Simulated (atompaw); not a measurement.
**Ni: generating and testing a PAW (atompaw) potential**

Do these settings give a usable potential? It is generated, then checked for scattering, ghosts and hardness.

Program: atompaw 4.2.0.5. Reference atom: PBE, scalar-relativistic, spherical and spin-unpolarised. All values are calculated.

## 1. Settings

Typed settings, in words:

```
element                 : nickel (Ni, Z = 28)
type                    : PAW
frozen core             : [Ne]
valence charge          : 18
reference configuration : 3s2 3p6 3d8 4s2 4p0
partial waves           : 3s (bound); 4s (bound); 3p (bound); 4p (bound, empty); 3d (bound); 3d channel at -0.3 Ry
local potential         : bessel scheme, radius 1.10 bohr
core correction         : smooth core density matched at 1.45 bohr
augmentation charge     : gaussian compensation charge, radius 1.55 bohr; PAW radius 1.60 bohr; waves and projectors: bloechl
```

An earlier all-electron run gives the scale for the radii.

All-electron outer shells of the reference configuration (PBE, scalar-relativistic, ld1.x):

```csv
shell,level (eV),outermost node (bohr),outermost maximum (bohr)
2s,-981.83,0.07,0.21
2p,-844.68,–,0.16
3s,-111.06,0.30,0.64
3p,-71.39,0.27,0.65
3d,-8.87,–,0.63
4s,-5.64,0.92,2.24
4p,-1.22,1.00,3.17
```

## 2. Generation

Input file Ni.input:

```
Ni 28
GGA-PBE scalarrelativistic loggrid 1500 logderivrange -10 5 376
4 4 3 0 0 0
4 1 0
3 2 8
0 0 0
c
c
v
v
c
v
v
v
2
1.60 1.55 1.10 1.45
n
n
y
-0.3
n
bloechl gaussian
bessel
PWSCFOUT
UPFDX 0.0125d0 UPFXMIN -7.d0 UPFZMESH 28.d0
END
```

Run with:

```console
atompaw < Ni.input > Ni.log
```

The output, the file Ni (summary file):

```text
 Completed calculations for Ni (AE)

 Exchange-correlation type: GGA, Perdew-Burke-Ernzerhof

 Radial integration grid is logarithmic 
 r0 =   2.9784097E-04 h =   8.3395472E-03   n =      1500 rmax =   8.0000000E+01

 Scalar relativistic calculation

 AEatom converged in  44 iterations
   nz     =  28.00
   delta  =       6.976683904586E-17

 All Electron Orbital energies:         
  n  l      occupancy      energy
  1  0      2.0000000E+00 -6.0358607E+02
  2  0      2.0000000E+00 -7.2163318E+01
  3  0      2.0000000E+00 -8.1627107E+00
  4  0      2.0000000E+00 -4.1475541E-01
  2  1      6.0000000E+00 -6.2083048E+01
  3  1      6.0000000E+00 -5.2469208E+00
  4  1      0.0000000E+00 -9.0035740E-02
  3  2      8.0000000E+00 -6.5223644E-01

 Total energy
   Total                    :    -3041.07438344092498

 ---
 Completed calculations for Ni (SC)

 Exchange-correlation type: GGA, Perdew-Burke-Ernzerhof

 Radial integration grid is logarithmic 
 r0 =   2.9784097E-04 h =   8.3395472E-03   n =      1500 rmax =   8.0000000E+01

 Scalar relativistic calculation

 SCatom converged in   2 iterations
   nz     =  28.00
   delta  =       9.139618588517E-17

 Valence Electron Orbital energies:         
  n  l      occupancy      energy
   3  0      2.0000000E+00 -8.1627107E+00
   4  0      2.0000000E+00 -4.1475541E-01
   3  1      6.0000000E+00 -5.2469208E+00
   4  1      0.0000000E+00 -9.0035740E-02
   3  2      8.0000000E+00 -6.5223644E-01

 Total energy
   Total                    :    -3041.07438344460161
   Valence                  :     -428.64194233646140

 PAW parameters: 
       lmax =            2
         rc =    1.6009492044809870     
        irc =         1031
   rc_shape =    1.5613851616050811     
    rc_vloc =    1.0999143981657395     
    rc_core =    1.4605948924019880     
   Vloc: truncated form - Vps(r)=A.sin(qr)/r for r<rc
   Projector type: Bloechl + Gram-Schmidt ortho.
   Gaussian compensation charge shape with gausstol =   1.0000E-04

 Number of basis functions     6
 No.   n  nodes  l      Energy         Cp coeff         Occ
  1    3    2    0   -0.8162711E+01  0.4153825E+01  0.2000000E+01
  2    4    3    0   -0.4147554E+00 -0.5674941E-02  0.2000000E+01
  3    3    1    1   -0.5246921E+01  0.1173407E+02  0.6000000E+01
  4    4    2    1   -0.9003574E-01  0.1369335E+02  0.0000000E+00
  5    3    0    2   -0.6522364E+00  0.1714113E+02  0.8000000E+01
  6  999    1    2   -0.3000000E+00  0.6959759E+02  0.0000000E+00

 Eigenvalues of overlap operator (in the basis of projectors):
    1        2.45115164E-02
    2        6.31542679E-01
    3        2.14496696E+00
    4        3.74010022E+00
    5        5.86898405E+00
    6        3.36943494E+01

 Orbital leakage outside PAW augmentation regions
   orb  is_core?  %out_of_sphere
   1 0    T           0.00
   2 0    T           0.00
   3 0    F           0.87
   4 0    F          89.30
   2 1    T           0.00
   3 1    F           1.97
   4 1    F          97.29
   3 2    F          13.86

 Summary of PAW energies
   Total valence energy     :   -428.64018309547566
   Smooth energy            :    142.95039635778926
   One center               :   -571.59057945326492
   Smooth kinetic           :     84.64119824011483
   Vloc energy              :     26.92853197092772
   Smooth exch-corr         :    -19.77187036722427
   One-center xc            :   -106.68252466466291
```

It took 5.6 s on 1 thread of Intel Xeon 6975P-C, shared host.

Partial waves on a coarse radial grid (AE all-electron, PS pseudo):

```
r (bohr)   3d AE   3d PS
   0.062  0.0306  0.0012
   0.123  0.1465  0.0089
   0.185  0.3168  0.0289
   0.246  0.4923  0.0642
   0.308  0.6512  0.1172
   0.369  0.7768  0.1847
   0.431  0.8711  0.2654
   0.492  0.9329  0.3519
   0.554  0.9684  0.4410
   0.615  0.9814  0.5244
   0.677  0.9777  0.5998
   0.738  0.9616  0.6613
   0.800  0.9365  0.7087
   0.862  0.9053  0.7399
   0.923  0.8709  0.7556
   0.985  0.8338  0.7577
   1.046  0.7964  0.7484
   1.108  0.7582  0.7299
   1.169  0.7212  0.7054
   1.231  0.6845  0.6765
   1.292  0.6495  0.6458
   1.354  0.6153  0.6139
   1.415  0.5831  0.5827
   1.477  0.5519  0.5518
   1.538  0.5227  0.5227
   1.600  0.4945  0.4945
```

## 3. Logarithmic derivatives

Taken from the files of the generation run. The phase is arctan(r·u′/u) with u = r·R, unwrapped, with energies in Ry. A pole is an energy at which the radial function vanishes at the test radius. The pseudo phase is shifted by a multiple of π to meet the all-electron one at the reference energy. Levels narrower than the energy grid can be missing from the poles. The last column is the largest difference on the grid between −1 and +1 Ry.

```tsv
channel	radius (bohr)	reference (Ry)	poles AE	poles PS	window around the reference with phases within 0.05 rad (Ry)	largest difference near zero (rad)
s	1.60	-0.41	-7.93	-7.93	the whole range	0.001
p	1.60	-0.09	-4.88	-4.88	the whole range	0.000
d	1.60	-0.65	0.13	0.13	below 2.7	0.001
```

Phases (rad) along the scan:

```
E (Ry)    d AE    d PS    p AE    p PS
-10.00   1.375   1.373   1.347   1.348
 -9.52   1.371   1.368   1.339   1.339
 -9.04   1.365   1.363   1.329   1.329
 -8.56   1.360   1.357   1.316   1.316
 -8.08   1.353   1.351   1.301   1.301
 -7.60   1.347   1.344   1.280   1.280
 -7.12   1.339   1.336   1.250   1.250
 -6.64   1.330   1.328   1.199   1.199
 -6.16   1.321   1.318   1.084   1.084
 -5.68   1.310   1.307   0.515   0.516
 -5.20   1.297   1.295  -1.342  -1.342
 -4.72   1.282   1.280  -1.623  -1.623
 -4.24   1.263   1.261  -1.710  -1.710
 -3.76   1.240   1.238  -1.758  -1.757
 -3.28   1.210   1.208  -1.792  -1.792
 -2.80   1.167   1.166  -1.821  -1.821
 -2.32   1.101   1.100  -1.849  -1.849
 -1.84   0.978   0.977  -1.878  -1.878
 -1.36   0.668   0.667  -1.910  -1.910
 -0.88  -0.394  -0.394  -1.946  -1.946
 -0.40  -1.292  -1.292  -1.990  -1.990
  0.08  -1.554  -1.554  -2.043  -2.043
  0.56  -1.673  -1.673  -2.112  -2.112
  1.04  -1.748  -1.750  -2.205  -2.205
  1.52  -1.809  -1.814  -2.334  -2.333
  2.00  -1.865  -1.878  -2.521  -2.520
  2.48  -1.925  -1.956  -2.792  -2.789
  2.96  -1.995  -2.072  -3.152  -3.148
  3.44  -2.083  -2.298  -3.536  -3.530
  3.92  -2.203  -2.922  -3.851  -3.845
  4.40  -2.378  -4.033  -4.074  -4.068
  4.88  -2.644  -4.509  -4.226  -4.221
```

## 4. Cutoff and ghost test in a Bessel basis

This step uses the generator's waves and projectors in a separate script. Basis: spherical Bessel functions vanishing at 20 bohr, q² up to the cutoff; potential fixed at the reference.

All-electron valence levels (Ry): 3s -8.1627, 4s -0.4148, 3p -5.2469, 4p -0.0900, 3d -0.6522. The lowest levels of each channel (Ry) by cutoff; the last column sums, over occupied levels, occupation times the distance from the level at 400 Ry. A positive value at high cutoff is not a bound level.

```
cutoff (Ry)     s #1     s #2     p #1     p #2     d #1    f #1  Σ f·Δε (mRy)
          8  -6.5940  -0.2707  -2.5935  -0.0191   0.0609  0.1128       25050.8
         18  -7.9218  -0.3829  -4.5513  -0.0548  -0.2295  0.1128        8101.2
         30  -8.1339  -0.4103  -5.1047  -0.0758  -0.5528  0.1128        1715.2
         50  -8.1624  -0.4147  -5.2387  -0.0884  -0.6484  0.1128          80.6
         70  -8.1627  -0.4148  -5.2464  -0.0899  -0.6521  0.1128           4.2
         90  -8.1627  -0.4148  -5.2469  -0.0900  -0.6522  0.1128           0.4
        110  -8.1627  -0.4148  -5.2469  -0.0900  -0.6522  0.1128           0.1
        400  -8.1627  -0.4148  -5.2469  -0.0900  -0.6522  0.1128           0.0
```

The sum stays within 10 mRy from 70 Ry and within 1 mRy from 90 Ry. The sum leaves out empty levels, which can need more. Ghost test: no level below the all-electron spectrum of its channel (s, p, d, f tested).

## 5. Summary of results

```
                                                quantity                                      value
               cutoffs for 10 and 1 mRy, occupied levels                            70 Ry and 90 Ry
                                            bound ghosts                                 none found
largest phase difference near zero energy, channels read                                  0.001 rad
         lowest eigenvalue of the overlap (Bessel basis)                                  0.009 (d)
        share of valence orbitals outside the PAW sphere  3s 1 %, 4s 89 %, 3p 2 %, 4p 97 %, 3d 14 %
                                                UPF file                                    written
```

What this shows: The overlap operator is nearly singular (0.009). By its cutoff, 70 Ry for the looser tolerance, it is of middling hardness. The Bessel-basis test finds no level below the valence levels. Near zero energy the phases of the channels with partial waves agree within 0.001 rad. All of this concerns the isolated atom, not yet a solid.
